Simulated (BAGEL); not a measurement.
# CH4BFO (SMILES BOCF): HF/6-31G(d) (density fitting with qzvpp-jkfit, spherical functions)

What is the vertical electron affinity of CH4BFO at HF/6-31G* (density fitting with qzvpp-jkfit, spherical functions)? 

The results are computed with BAGEL 1.2.2.

7 further runs of the same task are left out: 4 that didn't finish, 3 set aside as unsound or not needed.

**1. The structure to begin with**

CH4BFO has 8 atoms, charge 0, and is taken as a singlet. SMILES: `BOCF`. The coordinates come from a PBE0-D4/def2-TZVP relaxation. This is one conformer, not always the lowest.

Bond lengths: B1–O2 1.350 Å, O2–C3 1.389 Å, C3–F4 1.363 Å, B1–H5 1.201 Å, B1–H6 1.193 Å, C3–H7 1.095 Å, C3–H8 1.092 Å. Angles: B1–O2–C3 121.3°, O2–C3–F4 108.8°, O2–B1–H5 119.7°, O2–B1–H6 116.8°, O2–C3–H7 111.1°, O2–C3–H8 108.4°, F4–C3–H7 108.1°, F4–C3–H8 108.1°, H5–B1–H6 123.5°, H7–C3–H8 112.2°.

**2. A single-point energy at HF/6-31G(d) (density fitting with qzvpp-jkfit, spherical functions)**

Contents of calc.json:

```json
{ "bagel": [

{
  "title": "molecule",
  "basis": "6-31gs.json",
  "df_basis": "qzvpp-jkfit",
  "angstrom": true,
  "geometry": [
    { "atom": "B", "xyz": [   -0.895600,    0.807500,    0.575700 ] },
    { "atom": "O", "xyz": [    0.208800,    0.042100,    0.704300 ] },
    { "atom": "C", "xyz": [    0.779100,   -0.589900,   -0.392900 ] },
    { "atom": "F", "xyz": [    0.424800,   -1.906100,   -0.375800 ] },
    { "atom": "H", "xyz": [   -1.369900,    0.988800,   -0.512400 ] },
    { "atom": "H", "xyz": [   -1.341000,    1.283200,    1.575400 ] },
    { "atom": "H", "xyz": [    0.420500,   -0.152600,   -1.330500 ] },
    { "atom": "H", "xyz": [    1.865500,   -0.530000,   -0.299500 ] }
  ]
},
{
  "title": "hf"
},
{
  "title": "print",
  "file": "orbitals.molden",
  "orbitals": true
}

]}
```

The basis set 6-31G* is read from a file made from the Basis Set Exchange's data (not shown).

Launch:

```
$ BAGEL_NUM_THREADS=1 BAGEL calc.json > calc.out
```

Standard output:

```text
* using 1 threads per process

  ===============================================================
  ===============================================================

  *** Geometry ***

  { "atom" : "B", "xyz" : [     -1.692439,      1.525954,      1.087915 ] },
  { "atom" : "O", "xyz" : [      0.394575,      0.079557,      1.330934 ] },
  { "atom" : "C", "xyz" : [      1.472286,     -1.114749,     -0.742473 ] },
  { "atom" : "F", "xyz" : [      0.802756,     -3.602007,     -0.710159 ] },
  { "atom" : "H", "xyz" : [     -2.588736,      1.868561,     -0.968296 ] },
  { "atom" : "H", "xyz" : [     -2.534123,      2.424897,      2.977075 ] },
  { "atom" : "H", "xyz" : [      0.794630,     -0.288372,     -2.514281 ] },
  { "atom" : "H", "xyz" : [      3.525284,     -1.001555,     -0.565973 ] },

  Number of auxiliary basis functions:      376

  Since a DF basis is specified, we compute 2- and 3-index integrals:
    o Being stored without compression. Storage requirement is 0.012 GB

  Number of basis functions:       64
  Number of electrons      :       32

    * METHOD: MOLECULE                             0.12

  *** RHF ***

  === Nuclear Repulsion ===
   116.9043731700

      * DIIS with orbital gradients will be used.

  === RHF iteration (6-31gs.json) ===
      0       -239.01740914          0.02483429           0.02
      1       -239.14142957          0.01539886           0.02
      2       -239.20007342          0.00179582           0.02
      3       -239.20136199          0.00039955           0.02
      4       -239.20141394          0.00012921           0.02
      5       -239.20142177          0.00002585           0.02
      6       -239.20142220          0.00000676           0.02
      7       -239.20142223          0.00000179           0.02
      8       -239.20142223          0.00000041           0.02
      9       -239.20142223          0.00000014           0.02
     10       -239.20142223          0.00000005           0.02
     11       -239.20142223          0.00000002           0.02
     12       -239.20142223          0.00000001           0.02
    * SCF iteration converged.

    * Permanent dipole moment:
           (   -0.263684,    -0.544413,     0.494810) a.u.

    * METHOD: HF                                   0.39

    * METHOD: PRINT                                0.01

  ===============================================================
```

Wall time 0.68 s (1 thread of Arm Neoverse V1, shared host).

**3. The doublet anion, same level**

Contents of hf.json:

```json
{ "bagel" : [

{
  "title" : "molecule",
  "basis" : "6-31gs.json",
  "df_basis" : "qzvpp-jkfit",
  "angstrom" : true,
  "geometry" : [
    { "atom" : "B", "xyz" : [   -0.895600,    0.807500,    0.575700 ] },
    { "atom" : "O", "xyz" : [    0.208800,    0.042100,    0.704300 ] },
    { "atom" : "C", "xyz" : [    0.779100,   -0.589900,   -0.392900 ] },
    { "atom" : "F", "xyz" : [    0.424800,   -1.906100,   -0.375800 ] },
    { "atom" : "H", "xyz" : [   -1.369900,    0.988800,   -0.512400 ] },
    { "atom" : "H", "xyz" : [   -1.341000,    1.283200,    1.575400 ] },
    { "atom" : "H", "xyz" : [    0.420500,   -0.152600,   -1.330500 ] },
    { "atom" : "H", "xyz" : [    1.865500,   -0.530000,   -0.299500 ] }
  ]
},
{ "title" : "uhf", "charge" : -1, "nopen" : 1 },
{ "title" : "print", "file" : "orbitals.molden", "orbitals" : true }

]}
```

The basis set 6-31G* is read from a file made from the Basis Set Exchange's data (not shown).

Launch:

```
$ BAGEL_NUM_THREADS=1 BAGEL hf.json > hf.out
```

Standard output:

```text
* using 1 threads per process

  ===============================================================
  ===============================================================

  *** Geometry ***

  { "atom" : "B", "xyz" : [     -1.692439,      1.525954,      1.087915 ] },
  { "atom" : "O", "xyz" : [      0.394575,      0.079557,      1.330934 ] },
  { "atom" : "C", "xyz" : [      1.472286,     -1.114749,     -0.742473 ] },
  { "atom" : "F", "xyz" : [      0.802756,     -3.602007,     -0.710159 ] },
  { "atom" : "H", "xyz" : [     -2.588736,      1.868561,     -0.968296 ] },
  { "atom" : "H", "xyz" : [     -2.534123,      2.424897,      2.977075 ] },
  { "atom" : "H", "xyz" : [      0.794630,     -0.288372,     -2.514281 ] },
  { "atom" : "H", "xyz" : [      3.525284,     -1.001555,     -0.565973 ] },

  Number of auxiliary basis functions:      376

  Since a DF basis is specified, we compute 2- and 3-index integrals:
    o Being stored without compression. Storage requirement is 0.012 GB

  Number of basis functions:       64
  Number of electrons      :       32

    * METHOD: MOLECULE                             0.12

  *** Open-shell HF ***

  === Nuclear Repulsion ===
   116.9043731700

      * DIIS with orbital gradients will be used.

  === UHF iteration (6-31gs.json) ===
      0       -238.86329277          0.05389648           0.05
      1       -239.02549835          0.03356952           0.05
      2       -239.07190304          0.02066849           0.05
      3       -239.09986167          0.00123320           0.05
      4       -239.10016343          0.00049390           0.05
      5       -239.10021459          0.00014306           0.05
      6       -239.10022942          0.00006049           0.05
      7       -239.10023432          0.00001795           0.05
      8       -239.10023570          0.00000439           0.05
      9       -239.10023595          0.00000214           0.05
     10       -239.10023601          0.00000143           0.05
     11       -239.10023605          0.00000044           0.05
     12       -239.10023605          0.00000018           0.05
     13       -239.10023605          0.00000006           0.05
     14       -239.10023605          0.00000003           0.05
     15       -239.10023605          0.00000001           0.05
    * SCF iteration converged.

    * S^2 (UHF) is 0.7623

    * Permanent dipole moment:
           (   -1.948135,     1.565887,     1.174345) a.u.

    * METHOD: UHF                                  0.83

    * METHOD: PRINT                                0.01

  ===============================================================
```

It took 1.1 s on 1 thread of Arm Neoverse V1, shared host.

**4. What came out**

Level: HF/6-31G* (density fitting with qzvpp-jkfit, spherical functions).

```
                                         quantity          value
                     singlet CH4BFO: total energy  -239.20142 Eh
                    singlet CH4BFO: dipole moment         1.99 D
                      singlet CH4BFO: HOMO energy      -12.80 eV
                      singlet CH4BFO: LUMO energy        3.63 eV
                    singlet CH4BFO: HOMO–LUMO gap       16.43 eV
                      doublet anion: total energy  -239.10024 Eh
                              doublet anion: ⟨S²⟩          0.762
vertical electron affinity (to the doublet anion)      -2.753 eV
```

What this shows: The anion lies 2.75 eV (266 kJ/mol) above the neutral: the electron isn't bound at this level, and such a value depends on the basis. Without diffuse functions anions come out too high. Hartree–Fock misses the correlation that binds many anions.
